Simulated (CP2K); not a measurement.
# CHBOS (SMILES S=C1BO1): PBE-D2/cc-pVQZ (ngrids 4)

Aim: the energy change on altering one bond length of CHBOS at PBE-D2/cc-pVQZ (ngrids 4), from 2 runs. 

Program for the calculation: CP2K 2026.2.

2 further runs of the same task are left out: 2 that didn't finish.

### Step 1. Starting point

CHBOS has 5 atoms, charge 0, and is taken as a singlet. As SMILES, `S=C1BO1`. The coordinates come from a GFN2-xTB relaxation.

Bond lengths: S1–C2 1.594 Å, C2–B3 1.475 Å, C2–O4 1.396 Å, B3–O4 1.358 Å, B3–H5 1.149 Å. Angles: S1–C2–B3 171.2°, S1–C2–O4 132.5°, B3–C2–O4 56.4°, C2–B3–O4 58.9°, C2–O4–B3 64.8°, C2–B3–H5 162.9°, O4–B3–H5 138.2°.

### Step 2. A single-point energy at PBE-D2/cc-pVQZ (ngrids 4)

Contents of molecule.inp:

```
&force_eval
  method QUICKSTEP
  &dft
    basis_set_file_name ./cc_pvqz.basis
    potential_file_name POTENTIAL
    # Quickstep
    &qs
      method GAPW
      eps_default 1.0E-10
    &end qs
    # plane-wave cutoff in Ry
    &mgrid
      cutoff 250
      rel_cutoff 50
      ngrids 4
    &end mgrid
    &poisson
      periodic NONE
      poisson_solver WAVELET
    &end poisson
    # self-consistent field
    &scf
      scf_guess ATOMIC
      eps_scf 5.0E-07
      max_scf 50
      &ot
        minimizer DIIS
        preconditioner FULL_ALL
      &end ot
      &outer_scf
        eps_scf 5.0E-07
        max_scf 10
      &end outer_scf
    &end scf
    # exchange and correlation
    &xc
      &xc_functional PBE
      &end xc_functional
      &vdw_potential
        potential_type PAIR_POTENTIAL
        &pair_potential
          type DFTD2
          reference_functional PBE
          r_cutoff 15
        &end pair_potential
      &end vdw_potential
    &end xc
    # extra output
    &print
      &moments
        periodic F
        reference COM
        max_moment 1
      &end moments
      &mo_cubes
        nlumo 1
        nhomo -1
        write_cube F
      &end mo_cubes
      &hirshfeld OFF
      &end hirshfeld
    &end print
  &end dft
  # atoms, cell and kinds
  &subsys
    &cell
      abc 10.6 10.6 10.6
      periodic NONE
    &end cell
    &coord
      S     -2.135960    -0.694370     0.180310
      C     -0.628650    -0.193240     0.051290
      B      0.676840     0.477300    -0.096480
      O      0.595190    -0.862020     0.111170
      H      1.492580     1.272340    -0.246290
    &end coord
    &topology
      &center_coordinates
      &end center_coordinates
    &end topology
    &kind S
      basis_set cc-pVQZ
      potential ALL
    &end kind
    &kind C
      basis_set cc-pVQZ
      potential ALL
    &end kind
    &kind B
      basis_set cc-pVQZ
      potential ALL
    &end kind
    &kind O
      basis_set cc-pVQZ
      potential ALL
    &end kind
    &kind H
      basis_set cc-pVQZ
      potential ALL
    &end kind
  &end subsys
&end force_eval

&global
  project molecule
  run_type ENERGY
  print_level MEDIUM
&end global
```

Started as:

```sh
$ OMP_NUM_THREADS=1 cp2k.psmp -i molecule.inp > molecule.out 2>&1
```

Standard output, shortened:

```text
CP2K| version string:                                       CP2K version 2026.2
[...]
 GLOBAL| Method name                                                        CP2K
[...]
 GLOBAL| Run type                                                         ENERGY
[...]
 DFT| Spin restricted Kohn-Sham (RKS) calculation                            RKS
 DFT| Multiplicity                                                             1
[...]
 DFT| Charge                                                                   0
[...]
 FUNCTIONAL| PBE:
[...]
 QS| Method:                                                                GAPW
[...]
 QS| Density cutoff [a.u.]:                                                125.0
[...]
 QS| Relative density cutoff [a.u.]:                                        25.0
[...]
                             - Atoms:                                          5
[...]
                             - Spherical basis functions:                    254
[...]
 Number of electrons:                                                         36
[...]
     1 OT DIIS     0.15E+00    1.6     0.25337518      -499.2325931182 -4.99E+02
[...]
     7 OT DIIS     0.15E+00    1.3     0.00000047      -536.6867514598 -1.67E-09
  *** SCF run converged in     7 steps ***
[...]
  Overlap energy of the core charge distribution:               0.00002418056822
  Self energy of the core charge distribution:               -291.62917074343613
  Core Hamiltonian energy:                                   -247.97405166083874
  Hartree energy:                                              80.45941351467711
  Exchange-correlation energy:                                -10.13803250192628
  Dispersion energy:                                           -0.00134520349610
[...]
                     Mulliken Population Analysis
 #  Atom  Element  Kind  Atomic population                           Net charge
       1     S        1         15.927187                              0.072813
       2     C        2          6.138098                             -0.138098
       3     B        3          4.613942                              0.386058
       4     O        4          8.190583                             -0.190583
       5     H        5          1.130191                             -0.130191
 # Total charge                             36.000000                 -0.000000
[...]
  Dipole moment [Debye]
    X=  0.1902537E+01 Y=  0.1356355E+01 Z= -0.2733982E+00  Total=      2.3524655
[...]
 WARNING : did not converge in ot_eigensolver
 number of iterations          299  exceeded maximum
 current gradient / target gradient   1.4400202682852880E-004  /    1.0000000000000001E-005
[...]
 HOMO - LUMO gap [eV] :    2.153889
 ENERGY| Total FORCE_EVAL ( QS ) energy [hartree]           -536.686751459767947
[...]
```

Run time: 80 s. Hardware: 1 thread of Arm Neoverse V1, shared host; peak memory 0.64 GiB.

### Step 3. The distorted shape, same level

Contents of job.inp:

```
&GLOBAL
 PROJECT_NAME job
 RUN_TYPE ENERGY
 PRINT_LEVEL MEDIUM
&END GLOBAL

&FORCE_EVAL
 METHOD Quickstep
 &DFT
  BASIS_SET_FILE_NAME ./cc_pvqz.basis
  POTENTIAL_FILE_NAME POTENTIAL
  &QS
   METHOD GAPW
   EPS_DEFAULT 1.0E-10
  &END QS
  &MGRID
   CUTOFF 250
   REL_CUTOFF 50
   NGRIDS 4
  &END MGRID
  &POISSON
   PERIODIC NONE
   POISSON_SOLVER WAVELET
  &END POISSON
  &SCF
   SCF_GUESS ATOMIC
   EPS_SCF 5.0E-07
   MAX_SCF 50
   &OT
    MINIMIZER DIIS
    PRECONDITIONER FULL_ALL
   &END OT
   &OUTER_SCF
    EPS_SCF 5.0E-07
    MAX_SCF 10
   &END OUTER_SCF
  &END SCF
  &XC
   &XC_FUNCTIONAL PBE
   &END XC_FUNCTIONAL
   &VDW_POTENTIAL
    POTENTIAL_TYPE PAIR_POTENTIAL
    &PAIR_POTENTIAL
     TYPE DFTD2
     REFERENCE_FUNCTIONAL PBE
     R_CUTOFF 15
    &END PAIR_POTENTIAL
   &END VDW_POTENTIAL
  &END XC
  &PRINT
   &MOMENTS
    PERIODIC F
    REFERENCE COM
    MAX_MOMENT 1
   &END MOMENTS
   &MO_CUBES
    NLUMO 1
    NHOMO -1
    WRITE_CUBE F
   &END MO_CUBES
   &HIRSHFELD OFF
   &END HIRSHFELD
  &END PRINT
 &END DFT
 &SUBSYS
  &CELL
   ABC 11.4 11.4 11.4
   PERIODIC NONE
  &END CELL
  &COORD
   S     -2.951705    -1.489415     0.330121
   C     -1.444395    -0.988285     0.201101
   B     -0.138905    -0.317745     0.053331
   O     -0.220555    -1.657065     0.260981
   H      1.492580     1.272340    -0.246290
  &END COORD
  &TOPOLOGY
   &CENTER_COORDINATES
   &END CENTER_COORDINATES
  &END TOPOLOGY
  &KIND S
   BASIS_SET cc-pVQZ
   POTENTIAL ALL
  &END KIND
  &KIND C
   BASIS_SET cc-pVQZ
   POTENTIAL ALL
  &END KIND
  &KIND B
   BASIS_SET cc-pVQZ
   POTENTIAL ALL
  &END KIND
  &KIND O
   BASIS_SET cc-pVQZ
   POTENTIAL ALL
  &END KIND
  &KIND H
   BASIS_SET cc-pVQZ
   POTENTIAL ALL
  &END KIND
 &END SUBSYS
&END FORCE_EVAL
```

Started as:

```sh
$ OMP_NUM_THREADS=1 cp2k.psmp job.inp > job.out
```

Standard output, shortened:

```text
CP2K| version string:                                       CP2K version 2026.2
[...]
 GLOBAL| Method name                                                        CP2K
[...]
 GLOBAL| Run type                                                         ENERGY
[...]
 DFT| Spin restricted Kohn-Sham (RKS) calculation                            RKS
 DFT| Multiplicity                                                             1
[...]
 DFT| Charge                                                                   0
[...]
 FUNCTIONAL| PBE:
[...]
 QS| Method:                                                                GAPW
[...]
 QS| Density cutoff [a.u.]:                                                125.0
[...]
 QS| Relative density cutoff [a.u.]:                                        25.0
[...]
                             - Atoms:                                          5
[...]
                             - Spherical basis functions:                    254
[...]
 Number of electrons:                                                         36
[...]
     1 OT DIIS     0.15E+00    2.0     0.26074543      -496.5435765144 -4.97E+02
[...]
    10 OT DIIS     0.15E+00    1.6     0.00000047      -536.5564998586 -1.37E-09
  *** SCF run converged in    10 steps ***
[...]
  Overlap energy of the core charge distribution:               0.00001146473218
  Self energy of the core charge distribution:               -291.62917074343613
  Core Hamiltonian energy:                                   -248.31902861508001
  Hartree energy:                                              80.81949190782235
  Exchange-correlation energy:                                 -9.96820896961755
  Dispersion energy:                                           -0.00102213657002
[...]
  Dipole moment [Debye]
    X=  0.1109687E+00 Y= -0.5014189E-01 Z=  0.3805457E-02  Total=      0.1218308
[...]
 WARNING : did not converge in ot_eigensolver
 number of iterations          299  exceeded maximum
 current gradient / target gradient   1.5990832038794651E-004  /    1.0000000000000001E-005
[...]
 HOMO - LUMO gap [eV] :    2.263927
 ENERGY| Total FORCE_EVAL ( QS ) energy [hartree]           -536.556499858613734
[...]
```

Run time: 1.7 min. Hardware: 1 thread of Arm Neoverse V1, shared host; peak memory 0.77 GiB.

### Step 4. What came out

At PBE-D2/cc-pVQZ (ngrids 4):

| quantity | value |
| --- | --- |
| first shape: total energy | -536.68675 Eh |
| first shape: dipole moment | 2.35 D |
| first shape: HOMO energy | -5.70 eV |
| first shape: LUMO energy | -3.55 eV |
| first shape: HOMO–LUMO gap | 2.15 eV |
| first shape: dispersion energy | -3.53 kJ/mol |
| distorted shape: total energy | -536.55650 Eh |
| distorted shape: dipole moment | 0.12 D |
| distorted shape: HOMO energy | -6.24 eV |
| distorted shape: LUMO energy | -3.98 eV |
| distorted shape: HOMO–LUMO gap | 2.26 eV |
| distorted shape: dispersion energy | -2.68 kJ/mol |
| energy change with the B3–H5 bond stretched from 1.149 to 2.298 Å | 3.544 eV |

In words: With the B3–H5 bond stretched from 1.149 to 2.298 Å the energy rises by 3.54 eV (82 kcal/mol). The first shape isn't relaxed at this level, so the change isn't measured from a minimum.
